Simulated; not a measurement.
# A two-dimensional sheet of GaP of the honeycomb type: a line through a two-coordinate scan, part 2 of 2

Aim: follow the energy of a two-dimensional sheet of GaP of the honeycomb type (2 atoms in the cell) along one coordinate, buckling: height of Ga1 above P2, with the other held at lattice constant a of the sheet (both vectors scaled alike) = 3.903 Å.

DFT PBE, scalar-relativistic, plane waves, PAW. Earlier steps stand in the parts before.

## Step 7: Point (3.903 Å, 0.286 Å)

input.yaml

```yaml
crystal:
  lattice:
    - [3.903, 0.0, 0.0]
    - [-1.9515, 3.380097151, 0.0]
    - [0.0, 0.0, 28.0]
  atoms:
    - { symbol: Ga, position: [0.3333333333, 0.6666666667, 0.5051071429] }
    - { symbol: P, position: [0.6666666667, 0.3333333333, 0.4948928571] }
  periodic: [true, true, false]
basis:
  ecutwfc: 420
kpoints:
  mp_grid: { grid: [9, 9, 1] }
hamiltonian:
  xc: pbe
scf:
  occupations: { method: gaussian, width: 0.02 }
output:
  forces: true
  stress: true
  eigenvalues: true
```

The run is started by

```sh
> dft run input.yaml --threads 1 --pin off --max-ram 3072MiB --backend cpu --events-out ev --progress --plain --runs-dir out
```

The log of the run:

```text
[... 32 lines left out ...]
SCF 1 converged in 7 iterations: F = -4538.685238 eV  dr2 = 8.35e-9
SCF converged after 7 iterations
Free energy (F): -4538.685238 eV
Harris-Foulkes:  -4538.685238 eV  (|F-HF|=2.46e-8)
Internal energy: -4538.685238 eV  (E = F + TS)
E sigma→0 (E₀):  -4538.685238 eV
Fermi energy:    -4.593646 eV
--- Per-component energies (eV) ---
  E_band       = -276.986347
  E_kinetic    = 184.150024
  E_local      = -16372.518671  (includes V_loc(G=0)·N_el)
  E_nonlocal   = 458.043484
  E_hartree    = 7993.873487
  E_xc         = -129.506957
  E_vxc        = -117.143440  (∫ρ·V_xc dr)
  E_paw        = -2557.339679  (= ΣΔE_a)
  E_vpaw       = -417.261945  (= ΣTr[D̂ρ^β])
  E_aug_tail   = -0.000111  (compensation charges beyond the density's cutoff)
  E_ewald      = 5884.613184
  E_smearing   = -0.000000  (= −TS)
  E_closure    = 0.000000  (closes the sum)
  Σ components = -4538.685238   (vs F -4538.685238, Δ=0.00e0)
--- Forces (eV/Å), atoms counted from 1 ---
  atom   1  Ga    -0.00000000    -0.00000000     0.08005107
  atom   2  P      0.00000000     0.00000000    -0.08006521
  max |Σ_I F_I| component: 1.41e-5 eV/Å
--- 2D stress c σ (N/m, compression-positive) ---
        0.105721       0.000000       0.000000
        0.000000       0.105721       0.000000
        0.000000       0.000000       0.000000
  P = ½ c Tr σ = 0.1057 N/m
--- Band table (eV; the first three rows and the last of 12) ---
  k-point 0: bands = ["-19.9768", "-19.8425", "-19.8425", "-19.7820", "-19.7820", "-16.4221", "-7.5552", "-5.9548", "-5.9548", "-3.8547", "-1.3709", "-0.6200", "-0.6200"]
  k-point 1: bands = ["-19.9699", "-19.8451", "-19.8371", "-19.7841", "-19.7814", "-16.2981", "-7.5301", "-6.9864", "-6.1896", "-2.9726", "-1.2530 (-1.2530°)", "-0.6332", "-0.1172"]
  k-point 2: bands = ["-19.9552", "-19.8500", "-19.8247", "-19.7893", "-19.7784", "-15.9352", "-8.8810", "-6.9573", "-6.6777", "-2.6154", "-1.1884 (-1.1884°)", "-0.0368", "0.3656"]
  k-point 11: bands = ["-19.9088", "-19.8666", "-19.8136", "-19.7948", "-19.7716", "-14.4013", "-11.6430", "-9.0585", "-5.3328", "-3.0655", "0.5062", "0.5796", "2.1939"]
  ° read free of the cell's end (the report's vacuum.weakly_bound_levels)
```

It took 7 s on 1 thread of Intel Xeon Platinum 8259CL at 2.50GHz (Skylake/Cascade Lake), shared host; peak memory 0.49 GiB.

Read from this run: gap on the mesh 1.48 eV; ionisation potential 5.04 eV (top face), 5.63 eV (bottom face); electron affinity 3.56 eV (top face), 4.15 eV (bottom face).

## Step 8: The run at (3.903 Å, 0.429 Å)

input.yaml, as its differences from that of step 7:

```diff
@@ -6,4 +6,4 @@
   atoms:
-    - { symbol: Ga, position: [0.3333333333, 0.6666666667, 0.5051071429] }
-    - { symbol: P, position: [0.6666666667, 0.3333333333, 0.4948928571] }
+    - { symbol: Ga, position: [0.3333333333, 0.6666666667, 0.5076607143] }
+    - { symbol: P, position: [0.6666666667, 0.3333333333, 0.4923392857] }
   periodic: [true, true, false]
```

The run is started by

```sh
> dft run input.yaml --threads 1 --pin off --max-ram 3072MiB --backend cpu --events-out ev --progress --plain --runs-dir out
```

The log of the run:

```text
[... 34 lines left out ...]
SCF 1 converged in 8 iterations: F = -4538.687571 eV  dr2 = 5.13e-10
SCF converged after 8 iterations
an eigenvalue changed by more than its tolerance at an iteration that met the thresholds in force, so the SCF went on 1 time: the last check found none over its tolerance
Free energy (F): -4538.687571 eV
Harris-Foulkes:  -4538.687571 eV  (|F-HF|=5.80e-9)
Internal energy: -4538.687571 eV  (E = F + TS)
E sigma→0 (E₀):  -4538.687571 eV
Fermi energy:    -4.504909 eV
--- Per-component energies (eV) ---
  E_band       = -274.369521
  E_kinetic    = 183.617787
  E_local      = -16338.468883  (includes V_loc(G=0)·N_el)
  E_nonlocal   = 457.964814
  E_hartree    = 7978.237645
  E_xc         = -129.269837
  E_vxc        = -116.819474  (∫ρ·V_xc dr)
  E_paw        = -2557.253878  (= ΣΔE_a)
  E_vpaw       = -417.139284  (= ΣTr[D̂ρ^β])
  E_aug_tail   = -0.000109  (compensation charges beyond the density's cutoff)
  E_ewald      = 5866.484889
  E_smearing   = -0.000000  (= −TS)
  E_closure    = 0.000000  (closes the sum)
  Σ components = -4538.687571   (vs F -4538.687571, Δ=0.00e0)
--- Forces (eV/Å), atoms counted from 1 ---
  atom   1  Ga     0.00000000    -0.00000000    -0.07671436
  atom   2  P      0.00000000     0.00000000     0.07670489
  max |Σ_I F_I| component: 9.47e-6 eV/Å
--- 2D stress c σ (N/m, compression-positive) ---
       -0.269603      -0.000000       0.000000
        0.000000      -0.269603       0.000000
        0.000000       0.000000       0.000000
  P = ½ c Tr σ = -0.2696 N/m
--- Band table (eV; the first three rows and the last of 12) ---
  k-point 0: bands = ["-19.8149", "-19.6901", "-19.6901", "-19.6318", "-19.6318", "-16.2688", "-7.6228", "-5.7437", "-5.7437", "-3.6683", "-1.6183", "-0.4613", "-0.4613"]
  k-point 1: bands = ["-19.8089", "-19.6936", "-19.6868", "-19.6336", "-19.6293", "-16.1434", "-7.6217", "-6.7342", "-5.9746", "-2.8401", "-1.4817 (-1.4818°)", "-0.5099", "-0.1016"]
  k-point 2: bands = ["-19.7958", "-19.7011", "-19.6802", "-19.6381", "-19.6214", "-15.7774", "-8.7406", "-6.9287", "-6.4551", "-2.5150", "-1.4684 (-1.4684°)", "0.0496", "0.3666"]
  k-point 11: bands = ["-19.7573", "-19.7188", "-19.6778", "-19.6416", "-19.6086", "-14.2507", "-11.4472", "-8.8356", "-5.3417", "-3.1978", "0.3619", "0.8776", "2.3478"]
  ° read free of the cell's end (the report's vacuum.weakly_bound_levels)
```

Wall time 8.2 s (1 thread of Intel Xeon Platinum 8259CL at 2.50GHz (Skylake/Cascade Lake), shared host); peak memory 0.5 GiB.

Read from this run: gap on the mesh 1.67 eV; ionisation potential 4.91 eV (top face), 5.77 eV (bottom face); electron affinity 3.24 eV (top face), 4.10 eV (bottom face).

## Step 9: The run at (3.903 Å, 0.571 Å)

input.yaml, as its differences from that of step 8:

```diff
@@ -6,4 +6,4 @@
   atoms:
-    - { symbol: Ga, position: [0.3333333333, 0.6666666667, 0.5076607143] }
-    - { symbol: P, position: [0.6666666667, 0.3333333333, 0.4923392857] }
+    - { symbol: Ga, position: [0.3333333333, 0.6666666667, 0.5101964286] }
+    - { symbol: P, position: [0.6666666667, 0.3333333333, 0.4898035714] }
   periodic: [true, true, false]
```

The run is started by

```sh
> dft run input.yaml --threads 1 --pin off --max-ram 3072MiB --backend cpu --events-out ev --progress --plain --runs-dir out
```

The log of the run:

```text
Warning: RAYON_NUM_THREADS=1 ignored (pool sized by the plan → 1); use --threads N
[... 9 set-up lines as earlier in the session ...]
Crystal: 2 atoms, lattice volume = 369.391 Å³
Basis set: ecut = 420 eV, 7317 PW (Γ), exchange–correlation on 54×54×384 points (8 copies of the dense FFT grid, shifted against one another)
Bands: 13, of which v1, the nominal top of the filled ones, is band 9 counted from 1 (8 counted from 0)
[... 2 set-up lines as earlier in the session ...]
k-points: 12 of 81 (time reversal used)
[... 8 set-up lines as earlier in the session ...]
SCF iter   1: F=—  HF=-4538.653652 eV  |F-HF|=—  |Δ(HF+E_count)|=         —  Δρ=1.28e-3  dr2=8.33e-3  ethr=1.77e-3  ⟨swp⟩=10.8  Hψ=1384  notcnv=0
preconditioner: auto → none  [insulator: Δε(μ)=1.880 eV  Ē_g=14.365 eV  σ=0.020 eV  W_gap=1.00  n_scr=14 (ndim 8)  ℏωp=8.2 eV  f_vac=0.818  D(μ)=0.00/eV (n_scr^D=0)  ε∞_Penn≈1.3]
SCF iter   2: F=—  HF=-4538.653658 eV  |F-HF|=—  |Δ(HF+E_count)|=   5.49e-6  Δρ=5.43e-4  dr2=1.85e-3  ethr=4.63e-5  ⟨swp⟩=4.8  Hψ=497  notcnv=0
SCF iter   3: F=—  HF=-4538.655002 eV  |F-HF|=—  |Δ(HF+E_count)|=   1.34e-3  Δρ=3.68e-4  dr2=2.89e-3  ethr=1.03e-5  ⟨swp⟩=5.4  Hψ=407  notcnv=0
SCF iter   4: F=—  HF=-4538.654795 eV  |F-HF|=—  |Δ(HF+E_count)|=   2.07e-4  Δρ=1.15e-4  dr2=9.28e-5  ethr=1.03e-5  ⟨swp⟩=4.4  Hψ=302  notcnv=0
SCF iter   5: F=—  HF=-4538.654912 eV  |F-HF|=—  |Δ(HF+E_count)|=   1.17e-4  Δρ=5.66e-5  dr2=1.19e-5  ethr=5.16e-7  ⟨swp⟩=3.4  Hψ=370  notcnv=0
SCF iter   6: F=—  HF=-4538.654937 eV  |F-HF|=—  |Δ(HF+E_count)|=   2.50e-5  Δρ=1.32e-5  dr2=5.33e-7  ethr=6.60e-8  ⟨swp⟩=3.8  Hψ=378  notcnv=0
iter 7 met the thresholds in force, and the SCF goes on: an eigenvalue changes by 18.71 meV, over its tolerance of 10.00 meV (output.eigenvalues, Limitations)
SCF iter   7: F=-4538.654938 eV  HF=-4538.654938 eV  |F-HF|=1.03e-7  |Δ(HF+E_count)|=   1.52e-6  Δρ=2.01e-6  dr2=1.65e-8  ethr=5.56e-10  ⟨swp⟩=15.5  Hψ=1096  notcnv=0
iter 8 met the thresholds in force, and the SCF goes on: an eigenvalue changes by 12.32 meV, over its tolerance of 10.00 meV (output.eigenvalues, Limitations)
SCF iter   8: F=-4538.654938 eV  HF=-4538.654938 eV  |F-HF|=2.25e-8  |Δ(HF+E_count)|=   9.11e-8  Δρ=8.77e-7  dr2=1.58e-9  ethr=9.15e-11  ⟨swp⟩=6.2  Hψ=740  notcnv=0
Mixer restart at iter 8: flushing history
SCF iter   9: F=-4538.654938 eV  HF=-4538.654938 eV  |F-HF|=1.83e-9  |Δ(HF+E_count)|=   2.39e-8  Δρ=5.28e-7  dr2=1.42e-9  ethr=8.79e-12  ⟨swp⟩=6.7  Hψ=706  notcnv=0
SCF 1 converged in 9 iterations: F = -4538.654938 eV  dr2 = 1.42e-9
SCF converged after 9 iterations
an eigenvalue changed by more than its tolerance at an iteration that met the thresholds in force, so the SCF went on 2 times, its first undamped step at iteration 8: the last check found none over its tolerance
Free energy (F): -4538.654938 eV
Harris-Foulkes:  -4538.654938 eV  (|F-HF|=1.83e-9)
Internal energy: -4538.654938 eV  (E = F + TS)
E sigma→0 (E₀):  -4538.654938 eV
Fermi energy:    -4.391393 eV
--- Per-component energies (eV) ---
  E_band       = -271.011281
  E_kinetic    = 182.915883
  E_local      = -16292.104405  (includes V_loc(G=0)·N_el)
  E_nonlocal   = 457.883392
  E_hartree    = 7956.861616
  E_xc         = -128.934947
  E_vxc        = -116.365336  (∫ρ·V_xc dr)
  E_paw        = -2557.189694  (= ΣΔE_a)
  E_vpaw       = -417.065286  (= ΣTr[D̂ρ^β])
  E_aug_tail   = -0.000106  (compensation charges beyond the density's cutoff)
  E_ewald      = 5841.913323
  E_smearing   = -0.000000  (= −TS)
  E_closure    = 0.000000  (closes the sum)
  Σ components = -4538.654938   (vs F -4538.654938, Δ=0.00e0)
--- Forces (eV/Å), atoms counted from 1 ---
  atom   1  Ga    -0.00000000    -0.00000000    -0.41309948
  atom   2  P      0.00000000     0.00000000     0.41311126
  max |Σ_I F_I| component: 1.18e-5 eV/Å
--- 2D stress c σ (N/m, compression-positive) ---
       -0.720493       0.000000       0.000000
        0.000000      -0.720493       0.000000
        0.000000       0.000000       0.000000
  P = ½ c Tr σ = -0.7205 N/m
--- Band table (eV; the first three rows and the last of 12) ---
  k-point 0: bands = ["-19.6153", "-19.5080", "-19.5080", "-19.4391", "-19.4391", "-16.0555", "-7.7163", "-5.4639", "-5.4639", "-3.4365", "-1.8626 (-1.8626°)", "-0.3837", "-0.2536"]
  k-point 1: bands = ["-19.6103", "-19.5121", "-19.5067", "-19.4410", "-19.4352", "-15.9287", "-7.7217", "-6.4238", "-5.6896", "-2.7240", "-1.6534 (-1.6534°)", "-0.3591", "-0.2038"]
  k-point 2: bands = ["-19.5996", "-19.5211", "-19.5041", "-19.4456", "-19.4245", "-15.5605", "-8.5796", "-6.8652", "-6.1600", "-2.4698", "-1.6304 (-1.6304°)", "0.0182", "0.4155"]
  k-point 11: bands = ["-19.5725", "-19.5359", "-19.5067", "-19.4480", "-19.4098", "-14.0500", "-11.1823", "-8.5411", "-5.3465", "-3.3489", "0.1840", "1.2420", "2.1822"]
  ° read free of the cell's end (the report's vacuum.weakly_bound_levels)
```

It took 9.6 s on 1 thread of Intel Xeon Platinum 8259CL at 2.50GHz (Skylake/Cascade Lake), shared host; peak memory 0.49 GiB.

Read from this run: gap on the mesh 1.91 eV; ionisation potential 4.80 eV (top face), 5.89 eV (bottom face); electron affinity 2.89 eV (top face), 3.98 eV (bottom face).

## Step 10: Point (3.903 Å, 0.714 Å)

input.yaml, as its differences from that of step 9:

```diff
@@ -6,4 +6,4 @@
   atoms:
-    - { symbol: Ga, position: [0.3333333333, 0.6666666667, 0.5101964286] }
-    - { symbol: P, position: [0.6666666667, 0.3333333333, 0.4898035714] }
+    - { symbol: Ga, position: [0.3333333333, 0.6666666667, 0.51275] }
+    - { symbol: P, position: [0.6666666667, 0.3333333333, 0.48725] }
   periodic: [true, true, false]
```

The run is started by

```sh
> dft run input.yaml --threads 1 --pin off --max-ram 3072MiB --backend cpu --events-out ev --progress --plain --runs-dir out
```

The log of the run:

```text
Warning: RAYON_NUM_THREADS=1 ignored (pool sized by the plan → 1); use --threads N
[... 9 set-up lines as earlier in the session ...]
Crystal: 2 atoms, lattice volume = 369.391 Å³
Basis set: ecut = 420 eV, 7317 PW (Γ), exchange–correlation on 54×54×384 points (8 copies of the dense FFT grid, shifted against one another)
Bands: 13, of which v1, the nominal top of the filled ones, is band 9 counted from 1 (8 counted from 0)
[... 2 set-up lines as earlier in the session ...]
k-points: 12 of 81 (time reversal used)
[... 8 set-up lines as earlier in the session ...]
SCF iter   1: F=—  HF=-4538.559426 eV  |F-HF|=—  |Δ(HF+E_count)|=         —  Δρ=1.13e-3  dr2=9.63e-3  ethr=1.77e-3  ⟨swp⟩=10.2  Hψ=1337  notcnv=0
preconditioner: auto → none  [insulator: Δε(μ)=1.650 eV  Ē_g=14.114 eV  σ=0.020 eV  W_gap=1.00  n_scr=14 (ndim 8)  ℏωp=8.2 eV  f_vac=0.815  D(μ)=0.00/eV (n_scr^D=0)  ε∞_Penn≈1.3]
SCF iter   2: F=—  HF=-4538.560978 eV  |F-HF|=—  |Δ(HF+E_count)|=   1.55e-3  Δρ=7.52e-4  dr2=1.08e-2  ethr=5.35e-5  ⟨swp⟩=4.8  Hψ=505  notcnv=0
SCF iter   3: F=—  HF=-4538.560884 eV  |F-HF|=—  |Δ(HF+E_count)|=   9.45e-5  Δρ=5.02e-4  dr2=5.03e-3  ethr=5.35e-5  ⟨swp⟩=3.8  Hψ=291  notcnv=0
SCF iter   4: F=—  HF=-4538.561031 eV  |F-HF|=—  |Δ(HF+E_count)|=   1.48e-4  Δρ=2.20e-4  dr2=8.58e-4  ethr=2.80e-5  ⟨swp⟩=4.2  Hψ=267  notcnv=0
SCF iter   5: F=—  HF=-4538.561276 eV  |F-HF|=—  |Δ(HF+E_count)|=   2.44e-4  Δρ=6.66e-5  dr2=6.71e-5  ethr=4.77e-6  ⟨swp⟩=4.8  Hψ=342  notcnv=0
SCF iter   6: F=—  HF=-4538.561357 eV  |F-HF|=—  |Δ(HF+E_count)|=   8.08e-5  Δρ=1.37e-5  dr2=1.00e-6  ethr=3.73e-7  ⟨swp⟩=4.0  Hψ=354  notcnv=0
SCF iter   7: F=—  HF=-4538.561361 eV  |F-HF|=—  |Δ(HF+E_count)|=   4.07e-6  Δρ=8.41e-6  dr2=2.49e-7  ethr=5.57e-9  ⟨swp⟩=3.3  Hψ=382  notcnv=0
SCF iter   8: F=-4538.561360 eV  HF=-4538.561361 eV  |F-HF|=2.18e-8  |Δ(HF+E_count)|=   1.07e-7  Δρ=2.26e-6  dr2=2.35e-8  ethr=5.56e-10  ⟨swp⟩=12.6  Hψ=961  notcnv=0
SCF 1 converged in 8 iterations: F = -4538.561360 eV  dr2 = 2.35e-8
SCF converged after 8 iterations
Free energy (F): -4538.561360 eV
Harris-Foulkes:  -4538.561361 eV  (|F-HF|=2.18e-8)
Internal energy: -4538.561360 eV  (E = F + TS)
E sigma→0 (E₀):  -4538.561360 eV
Fermi energy:    -4.316172 eV
--- Per-component energies (eV) ---
  E_band       = -267.134916
  E_kinetic    = 182.072466
  E_local      = -16233.577843  (includes V_loc(G=0)·N_el)
  E_nonlocal   = 457.804545
  E_hartree    = 7929.705479
  E_xc         = -128.504527
  E_vxc        = -115.784525  (∫ρ·V_xc dr)
  E_paw        = -2557.158535  (= ΣΔE_a)
  E_vpaw       = -417.059651  (= ΣTr[D̂ρ^β])
  E_aug_tail   = -0.000105  (compensation charges beyond the density's cutoff)
  E_ewald      = 5811.097159
  E_smearing   = -0.000000  (= −TS)
  E_closure    = -0.000000  (closes the sum)
  Σ components = -4538.561360   (vs F -4538.561360, Δ=0.00e0)
--- Forces (eV/Å), atoms counted from 1 ---
  atom   1  Ga    -0.00000000    -0.00000000    -0.92075219
  atom   2  P      0.00000000     0.00000000     0.92064733
  max |Σ_I F_I| component: 1.05e-4 eV/Å
--- 2D stress c σ (N/m, compression-positive) ---
       -1.183972       0.000000       0.000000
        0.000000      -1.183972       0.000000
        0.000000       0.000000       0.000000
  P = ½ c Tr σ = -1.1840 N/m
--- Band table (eV; the first three rows and the last of 12) ---
  k-point 0: bands = ["-19.3974", "-19.3109", "-19.3109", "-19.2251", "-19.2251", "-15.7841", "-7.8331", "-5.1261", "-5.1261", "-3.2225", "-2.0380 (-2.0380°)", "-0.4937", "-0.0078"]
  k-point 1: bands = ["-19.3935", "-19.3151", "-19.3105", "-19.2272", "-19.2208", "-15.6568", "-7.8345", "-6.0603", "-5.3454", "-2.7310", "-1.6587 (-1.6587°)", "-0.3590", "-0.1106"]
  k-point 2: bands = ["-19.3853", "-19.3246", "-19.3100", "-19.2322", "-19.2094", "-15.2883", "-8.4317", "-6.7416", "-5.8037", "-2.5748", "-1.5947 (-1.5947°)", "-0.0452", "0.4729"]
  k-point 11: bands = ["-19.3698", "-19.3352", "-19.3156", "-19.2334", "-19.1953", "-13.8073", "-10.8560", "-8.1867", "-5.3423", "-3.5063", "-0.0183", "1.6318", "1.9269"]
  ° read free of the cell's end (the report's vacuum.weakly_bound_levels)
```

Wall time 7.1 s (1 thread of Intel Xeon Platinum 8259CL at 2.50GHz (Skylake/Cascade Lake), shared host); peak memory 0.49 GiB.

This gives gap on the mesh 1.62 eV; ionisation potential 4.48 eV (top face), 5.77 eV (bottom face); electron affinity 2.86 eV (top face), 4.15 eV (bottom face).

## Step 11: The run at (3.903 Å, 1.000 Å)

input.yaml, as its differences from that of step 10:

```diff
@@ -6,4 +6,4 @@
   atoms:
-    - { symbol: Ga, position: [0.3333333333, 0.6666666667, 0.51275] }
-    - { symbol: P, position: [0.6666666667, 0.3333333333, 0.48725] }
+    - { symbol: Ga, position: [0.3333333333, 0.6666666667, 0.5178571429] }
+    - { symbol: P, position: [0.6666666667, 0.3333333333, 0.4821428571] }
   periodic: [true, true, false]
```

The run is started by

```sh
> dft run input.yaml --threads 1 --pin off --max-ram 3072MiB --backend cpu --events-out ev --progress --plain --runs-dir out
```

The log of the run:

```text
[... 37 lines left out ...]
SCF 1 converged in 9 iterations: F = -4538.116432 eV  dr2 = 1.28e-9
SCF converged after 9 iterations
an eigenvalue changed by more than its tolerance at an iteration that met the thresholds in force, so the SCF went on 2 times, its first undamped step at iteration 8: the last check found none over its tolerance
Free energy (F): -4538.116432 eV
Harris-Foulkes:  -4538.116432 eV  (|F-HF|=1.79e-9)
Internal energy: -4538.116432 eV  (E = F + TS)
E sigma→0 (E₀):  -4538.116432 eV
Fermi energy:    -4.081581 eV
--- Per-component energies (eV) ---
  E_band       = -259.106881
  E_kinetic    = 180.182237
  E_local      = -16084.677387  (includes V_loc(G=0)·N_el)
  E_nonlocal   = 457.618235
  E_hartree    = 7859.611467
  E_xc         = -127.451241
  E_vxc        = -114.362020  (∫ρ·V_xc dr)
  E_paw        = -2557.114997  (= ΣΔE_a)
  E_vpaw       = -417.091697  (= ΣTr[D̂ρ^β])
  E_aug_tail   = -0.000110  (compensation charges beyond the density's cutoff)
  E_ewald      = 5733.715364
  E_smearing   = -0.000000  (= −TS)
  E_closure    = 0.000000  (closes the sum)
  Σ components = -4538.116432   (vs F -4538.116432, Δ=0.00e0)
--- Forces (eV/Å), atoms counted from 1 ---
  atom   1  Ga    -0.00000000     0.00000000    -2.22162601
  atom   2  P      0.00000000    -0.00000000     2.22164293
  max |Σ_I F_I| component: 1.69e-5 eV/Å
--- 2D stress c σ (N/m, compression-positive) ---
       -1.834619       0.000000       0.000000
        0.000000      -1.834619       0.000000
        0.000000       0.000000       0.000000
  P = ½ c Tr σ = -1.8346 N/m
--- Band table (eV; the first three rows and the last of 12) ---
  k-point 0: bands = ["-18.9964", "-18.9416", "-18.9416", "-18.8338", "-18.8338", "-15.1207", "-8.1149", "-4.3587", "-4.3587", "-3.2700", "-1.8379 (-1.8379°)", "-0.6703", "0.0549"]
  k-point 1: bands = ["-18.9940", "-18.9459", "-18.9419", "-18.8357", "-18.8299", "-14.9956", "-8.0943", "-5.2473", "-4.5627", "-3.1155", "-1.2733 (-1.2735°)", "-0.4852", "0.1646"]
  k-point 2: bands = ["-18.9890", "-18.9556", "-18.9428", "-18.8403", "-18.8197", "-14.6366", "-8.2957", "-6.2636", "-4.9921", "-3.0199", "-1.2512 (-1.2513°)", "-0.1674", "0.4796"]
  k-point 11: bands = ["-18.9869", "-18.9617", "-18.9513", "-18.8382", "-18.8092", "-13.2607", "-10.0972", "-7.3830", "-5.2962", "-3.8044", "-0.4611", "1.3386", "1.9895"]
  ° read free of the cell's end (the report's vacuum.weakly_bound_levels)
```

Wall time 9.2 s (1 thread of Intel Xeon Platinum 8259CL at 2.50GHz (Skylake/Cascade Lake), shared host); peak memory 0.47 GiB.

From the log: gap on the mesh 0.55 eV (a mesh can miss band crossings, so it may be none).

## Step 12: What came out

What follows sums up all 2 parts.

| buckling: height of Ga1 above P2 (Å) | step | energy (meV/atom) | slope (meV/atom per Å) | band gap on the k-mesh (eV) |
| --- | --- | --- | --- | --- |
| 0.000 | 3 | 11 | 0 | 1.31 |
| 0.143 | 6 | 8 | −42 | 1.35 |
| 0.286 | 7 | 1.2 | −40 | 1.48 |
| 0.429 | 8 | 0 | 38 | 1.67 |
| 0.571 | 9 | 16 | 207 | 1.91 |
| 0.714 | 10 | 63 | 460 | 1.62 |
| 0.857 | – | 151 | 774 | 1.09 |
| 1.000 | 11 | 286 | 1111 | 0.55 |

Energies count from the lowest point of the line. Rows without a step come from runs not printed here or follow by symmetry. Slopes come from the forces (and the stress, where the cell changes), not from differences of energies.

| run | outcome |
| --- | --- |
| step 4, run with xc pbe96 (against step 3) | refused |

Along the line the energy is lowest at 0.429 Å. Energies and slopes round the minimum, fitted together, put the minimum at 0.3779 Å, with a curvature of about 630 meV/atom per Å². The highest point computed, at 1.000 Å, lies 286 meV/atom above the lowest. This is one cut through a surface in two coordinates; it holds the lowest point sampled, which need not be a minimum.

The gaps are Kohn-Sham values of a semilocal functional, not quasiparticle or optical gaps. Such gaps usually fall short of the measured ones.
